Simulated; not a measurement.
# Ce (hcp): the equilibrium volume

Computed with an electronic-structure code (DFT r²SCAN, scalar-relativistic, plane waves, PAW (the target; the first runs use scalar-relativistic PBE), unless a step's input says otherwise).

## Step 1: Starting point

It takes space group P6_3/mmc (No. 194, hexagonal). The conventional cell has a = 3.648 Å, b = 3.648 Å, c = 5.959 Å, α = 90.00°, β = 90.00°, γ = 120.00°. Ce (site symmetry -6m2) has 12 Ce at 3.65 Å as nearest neighbours.

Coordinates:

```
Ce
1.0
     3.64842    0.00000    0.00000
    -1.82421    3.15962    0.00000
     0.00000    0.00000    5.95908
Ce
2
Direct
  0.33333 0.66667 0.75000
  0.66667 0.33333 0.25000
```

The moments start at Ce 1.00 μB.

## Step 2: Full relaxation (PBE, 6×6×4 mesh)

input.yaml

```yaml
crystal:
  lattice:
    - [3.6484168228, 0.0, 0.0]
    - [-1.8242084114, 3.1596216521, 0.0]
    - [0.0, 0.0, 5.9590808105]
  atoms:
    - { symbol: Ce, position: [0.3333333333, 0.6666666667, 0.75], spin: 1.0 }
    - { symbol: Ce, position: [0.6666666667, 0.3333333333, 0.25], spin: 1.0 }
basis:
  ecutwfc: 420
  ecutrho_ratio: 4
kpoints:
  mp_grid: { grid: [6, 6, 4] }
hamiltonian:
  xc: pbe
scf:
  occupations: { method: gaussian, width: 0.05 }
output:
  forces: true
  stress: true
  eigenvalues: true
  populations: true
magnetization:
  spin_polarized: true
relax:
  f_tol: 0.03
  max_steps: 60
  cell: { stress_tol: 0.3 }
```

What time and memory should one allow on 2 threads of an Arm CPU, shared host?

About 16 s, with a peak of 0.39 GiB.
